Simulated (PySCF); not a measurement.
# Cf⁷⁸⁺, Cf⁷⁹⁺: ionisation energy in even-tempered 16s13p7d4f3g

Aim: the ionisation energy of californium from differences of total energies, at each level of theory, and how far each lands from the tabulated value where there is one.

The numbers are computed with PySCF 2.14.0 (unrestricted determinants in a Gaussian basis, no spin-orbit coupling in the energies), except any that are marked as measured or tabulated.

### Step 1. The atom as given

- Element: californium (Z = 98)
- Basis: an even-tempered Gaussian basis (16 s from 28 bohr⁻², ratio 2.5; 13 p from 37 bohr⁻², ratio 2.5; 7 d from 37 bohr⁻², ratio 2.5; 4 f from 130 bohr⁻², ratio 2.7; 3 g from 190 bohr⁻², ratio 2.7)
- Hamiltonian: scalar relativity by spin-free X2C-1e
- State 1: Cf⁷⁸⁺: [Ar] 3d2, high-spin 3F determinant
- State 2: Cf⁷⁹⁺: [Ar] 3d1, 2D determinant
- Methods: UHF, LDA, PBE, PBE0, r2SCAN, B97-3, B3LYP, MP2
- Core shells frozen in the correlated runs: outer shells: [Ne] (for Cf⁷⁸⁺)

The outer shells:

Cf78+ [Ar] 3d2
```
[Ar] core
3d [↑ ][↑ ][  ][  ][  ]
```

Cf79+ [Ar] 3d1
```
[Ar] core
3d [↑ ][  ][  ][  ][  ]
```

One driver process ran all states and methods and kept the integrals in memory. Each run is shown as a PySCF script that sums up its settings (the driver passes frozen orbitals as a list and adds second-order terms of double hybrids); the logs are those of the runs themselves. The driver starts from symmetry-adapted Hartree-Fock orbitals, holds the occupation by maximum overlap and uses a logarithmic radial grid for functionals, so a plain start would take other cycles.

The integrals over 145 functions and the set-up took 1.5 s of CPU time.

### Step 2. Cf⁷⁸⁺

**UHF**

Contents of input.py:

```python
from pyscf import gto, scf, dft, mp, cc
mol = gto.M(atom="Cf 0 0 0", charge=78, spin=2, symmetry="D2h",
            basis=gto.etbs([(0, 16, 28, 2.5), (1, 13, 37, 2.5), (2, 7, 37, 2.5), (3, 4, 130, 2.7), (4, 3, 190, 2.7)]),
            nucmod="G")
mf = scf.UHF(mol).sfx2c1e()
mf.irrep_nelec = {'Ag': (4, 3), 'B1g': (1, 0), 'B1u': (2, 2), 'B2u': (2, 2), 'B3u': (2, 2)}
mf.kernel()
```

The program printed:

```text
damping factor = 0
level_shift factor = 0
DIIS = <class 'pyscf.scf.diis.CDIIS'>
diis_start_cycle = 1
diis_space = 10
diis_damp = 0
SCF conv_tol = 1e-09
SCF conv_tol_grad = None
number electrons alpha = 11  beta = 9
cycle= 1 E= -25515.9558227956  delta_E= -0.0109  |g|= 0.0499  |ddm|= 0.00606
cycle= 2 E= -25515.9558289559  delta_E= -6.16e-06  |g|= 0.00125  |ddm|= 0.000165
cycle= 3 E= -25515.9558289601  delta_E= -4.19e-09  |g|= 4.66e-06  |ddm|= 4.62e-06
cycle= 4 E= -25515.9558289601  delta_E= -1.09e-11  |g|= 6.01e-08  |ddm|= 2.31e-08
converged SCF energy = -25515.9558289601  <S^2> = 2.0000515  2S+1 = 3.0000343
```

CPU time 26 s on a shared host, the integrals not counted.

The occupied shells:

```csv
shell,electrons,mean orbital energy (eV),spread (eV),rms radius (bohr)
1s α,1,-142620.4,0,0.0138
1s β,1,-142619.9,0,0.0138
2s α,1,-32827.4,0,0.0556
2s β,1,-32803.2,0,0.0556
2p α,3,-28107.8,0,0.0532
2p β,3,-28080.6,0,0.0532
3s α,1,-12722.5,0,0.137
3s β,1,-12689.9,0,0.137
3p α,3,-11361.5,0,0.141
3p β,3,-11323.7,0,0.141
3d α,2,-10394.6,0,0.127
```

⟨S²⟩ = 2.000, ⟨L²⟩ = 12.00.

Spin-orbit constants on these orbitals (cm⁻¹; bare nucleus, screened nucleus, mean field): 3d 1004000, 901200, 895800. To first order in LS coupling the lowest level has J = 2 and lies 222 eV below the centre of the term.

Spin-orbit coupling is strong in this species (close to jj coupling), so the high-spin LS determinant is a model state, not a physical level.

**LDA**

input.py differs from the last one in:

```diff
@@ -4,3 +4,3 @@
             nucmod="G")
-mf = scf.UHF(mol).sfx2c1e()
+mf = dft.UKS(mol, xc="LDA,VWN").sfx2c1e()
 mf.irrep_nelec = {'Ag': (4, 3), 'B1g': (1, 0), 'B1u': (2, 2), 'B2u': (2, 2), 'B3u': (2, 2)}
```

The program printed:

```text
damping factor = 0
level_shift factor = 0
DIIS = <class 'pyscf.scf.diis.CDIIS'>
diis_start_cycle = 1
diis_space = 10
diis_damp = 0
SCF conv_tol = 1e-09
SCF conv_tol_grad = None
number electrons alpha = 11  beta = 9
XC functionals = LDA,VWN
    P. A. M. Dirac.,  Math. Proc. Cambridge Philos. Soc. 26, 376 (1930)
    F. Bloch.,  Z. Phys. 57, 545 (1929)
    S. H. Vosko, L. Wilk, and M. Nusair.,  Can. J. Phys. 58, 1200 (1980)
cycle= 1 E= -25502.0392961523  delta_E= -0.0329  |g|= 0.108  |ddm|= 0.0214
cycle= 2 E= -25502.0393020403  delta_E= -5.89e-06  |g|= 0.00505  |ddm|= 0.000329
cycle= 3 E= -25502.0393020684  delta_E= -2.8e-08  |g|= 0.000125  |ddm|= 2.63e-05
cycle= 4 E= -25502.0393020684  delta_E= -7.28e-12  |g|= 9.93e-07  |ddm|= 9.82e-07
converged SCF energy = -25502.0393020684  <S^2> = 2.0000065  2S+1 = 3.0000043
```

CPU time 1.5 s on a shared host, the integrals not counted.

**PBE**

input.py differs from the last one in:

```diff
@@ -4,3 +4,3 @@
             nucmod="G")
-mf = dft.UKS(mol, xc="LDA,VWN").sfx2c1e()
+mf = dft.UKS(mol, xc="PBE").sfx2c1e()
 mf.irrep_nelec = {'Ag': (4, 3), 'B1g': (1, 0), 'B1u': (2, 2), 'B2u': (2, 2), 'B3u': (2, 2)}
```

The program printed:

```text
damping factor = 0
level_shift factor = 0
DIIS = <class 'pyscf.scf.diis.CDIIS'>
diis_start_cycle = 1
diis_space = 10
diis_damp = 0
SCF conv_tol = 1e-09
SCF conv_tol_grad = None
number electrons alpha = 11  beta = 9
XC functionals = PBE
    J. P. Perdew, K. Burke, and M. Ernzerhof.,  Phys. Rev. Lett. 77, 3865 (1996)
    J. P. Perdew, K. Burke, and M. Ernzerhof.,  Phys. Rev. Lett. 78, 1396 (1997)
    J. P. Perdew, K. Burke, and M. Ernzerhof.,  Phys. Rev. Lett. 77, 3865 (1996)
    J. P. Perdew, K. Burke, and M. Ernzerhof.,  Phys. Rev. Lett. 78, 1396 (1997)
cycle= 1 E= -25521.5237580115  delta_E= -0.0332  |g|= 0.0518  |ddm|= 0.0137
cycle= 2 E= -25521.5237586672  delta_E= -6.56e-07  |g|= 0.00116  |ddm|= 0.000157
cycle= 3 E= -25521.5237586689  delta_E= -1.67e-09  |g|= 6.21e-05  |ddm|= 7.72e-06
cycle= 4 E= -25521.5237586689  delta_E= -4.37e-11  |g|= 3.74e-07  |ddm|= 4.25e-07
converged SCF energy = -25521.5237586689  <S^2> = 2.0000104  2S+1 = 3.0000069
```

CPU time 1.9 s on a shared host, the integrals not counted.

**PBE0**

input.py differs from the last one in:

```diff
@@ -4,3 +4,3 @@
             nucmod="G")
-mf = dft.UKS(mol, xc="PBE").sfx2c1e()
+mf = dft.UKS(mol, xc="PBE0").sfx2c1e()
 mf.irrep_nelec = {'Ag': (4, 3), 'B1g': (1, 0), 'B1u': (2, 2), 'B2u': (2, 2), 'B3u': (2, 2)}
```

The program printed:

```text
damping factor = 0
level_shift factor = 0
DIIS = <class 'pyscf.scf.diis.CDIIS'>
diis_start_cycle = 1
diis_space = 10
diis_damp = 0
SCF conv_tol = 1e-09
SCF conv_tol_grad = None
number electrons alpha = 11  beta = 9
XC functionals = PBE0
    C. Adamo and V. Barone.,  J. Chem. Phys. 110, 6158 (1999)
    M. Ernzerhof and G. E. Scuseria.,  J. Chem. Phys. 110, 5029 (1999)
cycle= 1 E= -25520.3742755214  delta_E= -0.0205  |g|= 0.0373  |ddm|= 0.0104
cycle= 2 E= -25520.3742762298  delta_E= -7.08e-07  |g|= 0.000743  |ddm|= 0.00015
cycle= 3 E= -25520.3742762305  delta_E= -7.06e-10  |g|= 3.8e-05  |ddm|= 4.21e-06
cycle= 4 E= -25520.3742762305  delta_E= 1.46e-11  |g|= 5.83e-07  |ddm|= 2.46e-07
converged SCF energy = -25520.3742762305  <S^2> = 2.0000174  2S+1 = 3.0000116
```

It used 4.1 s of CPU time after the integrals (shared host).

**r2SCAN**

input.py differs from the last one in:

```diff
@@ -4,3 +4,3 @@
             nucmod="G")
-mf = dft.UKS(mol, xc="PBE0").sfx2c1e()
+mf = dft.UKS(mol, xc="R2SCAN").sfx2c1e()
 mf.irrep_nelec = {'Ag': (4, 3), 'B1g': (1, 0), 'B1u': (2, 2), 'B2u': (2, 2), 'B3u': (2, 2)}
```

The program printed:

```text
damping factor = 0
level_shift factor = 0
DIIS = <class 'pyscf.scf.diis.CDIIS'>
diis_start_cycle = 1
diis_space = 10
diis_damp = 0
SCF conv_tol = 1e-09
SCF conv_tol_grad = None
number electrons alpha = 11  beta = 9
XC functionals = R2SCAN
    J. W. Furness, A. D. Kaplan, J. Ning, J. P. Perdew, and J. Sun.,  J. Phys. Chem. Lett. 11, 8208-8215 (2020)
    J. W. Furness, A. D. Kaplan, J. Ning, J. P. Perdew, and J. Sun.,  J. Phys. Chem. Lett. 11, 9248-9248 (2020)
    J. W. Furness, A. D. Kaplan, J. Ning, J. P. Perdew, and J. Sun.,  J. Phys. Chem. Lett. 11, 8208-8215 (2020)
    J. W. Furness, A. D. Kaplan, J. Ning, J. P. Perdew, and J. Sun.,  J. Phys. Chem. Lett. 11, 9248-9248 (2020)
cycle= 1 E= -25520.5090817077  delta_E= -0.0197  |g|= 0.0492  |ddm|= 0.0111
cycle= 2 E= -25520.5090828043  delta_E= -1.1e-06  |g|= 0.00135  |ddm|= 0.000171
cycle= 3 E= -25520.5090828062  delta_E= -1.89e-09  |g|= 6.22e-05  |ddm|= 6.63e-06
cycle= 4 E= -25520.5090828062  delta_E= -1.82e-11  |g|= 8.53e-07  |ddm|= 3.9e-07
converged SCF energy = -25520.5090828062  <S^2> = 2.0000205  2S+1 = 3.0000137
```

It used 4.5 s of CPU time after the integrals (shared host).

**B97-3**

input.py differs from the last one in:

```diff
@@ -4,3 +4,3 @@
             nucmod="G")
-mf = dft.UKS(mol, xc="R2SCAN").sfx2c1e()
+mf = dft.UKS(mol, xc="HYB_GGA_XC_B97_3").sfx2c1e()
 mf.irrep_nelec = {'Ag': (4, 3), 'B1g': (1, 0), 'B1u': (2, 2), 'B2u': (2, 2), 'B3u': (2, 2)}
```

The program printed:

```text
damping factor = 0
level_shift factor = 0
DIIS = <class 'pyscf.scf.diis.CDIIS'>
diis_start_cycle = 1
diis_space = 10
diis_damp = 0
SCF conv_tol = 1e-09
SCF conv_tol_grad = None
number electrons alpha = 11  beta = 9
XC functionals = HYB_GGA_XC_B97_3
    T. W. Keal and D. J. Tozer.,  J. Chem. Phys. 123, 121103 (2005)
cycle= 1 E= -25519.7248367537  delta_E= -0.0194  |g|= 0.0455  |ddm|= 0.00995
cycle= 2 E= -25519.7248373058  delta_E= -5.52e-07  |g|= 0.000342  |ddm|= 0.000118
cycle= 3 E= -25519.7248373059  delta_E= -9.82e-11  |g|= 6.72e-06  |ddm|= 1.34e-06
converged SCF energy = -25519.7248373059  <S^2> = 2.0000176  2S+1 = 3.0000117
```

It used 3.3 s of CPU time after the integrals (shared host).

**B3LYP**

input.py differs from the last one in:

```diff
@@ -4,3 +4,3 @@
             nucmod="G")
-mf = dft.UKS(mol, xc="HYB_GGA_XC_B97_3").sfx2c1e()
+mf = dft.UKS(mol, xc="B3LYP").sfx2c1e()
 mf.irrep_nelec = {'Ag': (4, 3), 'B1g': (1, 0), 'B1u': (2, 2), 'B2u': (2, 2), 'B3u': (2, 2)}
```

The program printed:

```text
damping factor = 0
level_shift factor = 0
DIIS = <class 'pyscf.scf.diis.CDIIS'>
diis_start_cycle = 1
diis_space = 10
diis_damp = 0
SCF conv_tol = 1e-09
SCF conv_tol_grad = None
number electrons alpha = 11  beta = 9
XC functionals = B3LYP
    P. J. Stephens, F. J. Devlin, C. F. Chabalowski, and M. J. Frisch.,  J. Phys. Chem. 98, 11623 (1994)
cycle= 1 E= -25520.6069578995  delta_E= -0.0228  |g|= 0.036  |ddm|= 0.0116
cycle= 2 E= -25520.6069587201  delta_E= -8.21e-07  |g|= 0.0011  |ddm|= 0.00019
cycle= 3 E= -25520.6069587218  delta_E= -1.75e-09  |g|= 5.57e-05  |ddm|= 7.27e-06
cycle= 4 E= -25520.6069587218  delta_E= -1.46e-11  |g|= 3.72e-07  |ddm|= 3.64e-07
converged SCF energy = -25520.6069587218  <S^2> = 2.0000151  2S+1 = 3.0000101
```

CPU time 4.1 s on a shared host, the integrals not counted.

**MP2 (outer shells)**

input.py differs from the last one in:

```diff
@@ -4,4 +4,5 @@
             nucmod="G")
-mf = dft.UKS(mol, xc="B3LYP").sfx2c1e()
+mf = scf.UHF(mol).sfx2c1e()
 mf.irrep_nelec = {'Ag': (4, 3), 'B1g': (1, 0), 'B1u': (2, 2), 'B2u': (2, 2), 'B3u': (2, 2)}
 mf.kernel()
+mp.UMP2(mf, frozen=5).kernel()
```

No log was kept for this step.

CPU time 2.8 s on a shared host, the integrals not counted.

With 10 electrons correlated, the MP2 correlation energy is -0.49023 hartree (-0.13150 same spin, -0.35873 opposite spin); the SCS form gives -0.47430. Largest pairs of shells: 3p-3p -0.2808, 3p-3d -0.1109, 3s-3p -0.0599, 3s-3d -0.0210, 3s-3s -0.0124.

Radial density 4πr²ρ of Cf⁷⁸⁺ at UHF, without picture-change correction:

```csv
r (bohr),density,spin density
0.000251,12.1,0.000
0.000422,21.6,0.000
0.000710,37.6,-0.001
0.00119,62.2,-0.001
0.00201,96.3,-0.002
0.00338,134,-0.002
0.00568,156,-0.002
0.00956,144,0.005
0.0161,123,0.080
0.0270,164,0.783
0.0455,164,4.964
0.0765,84.3,15.570
0.129,92.8,15.123
0.216,14.3,2.016
0.364,0.0991,0.017
```

[end of part 1 of 2]
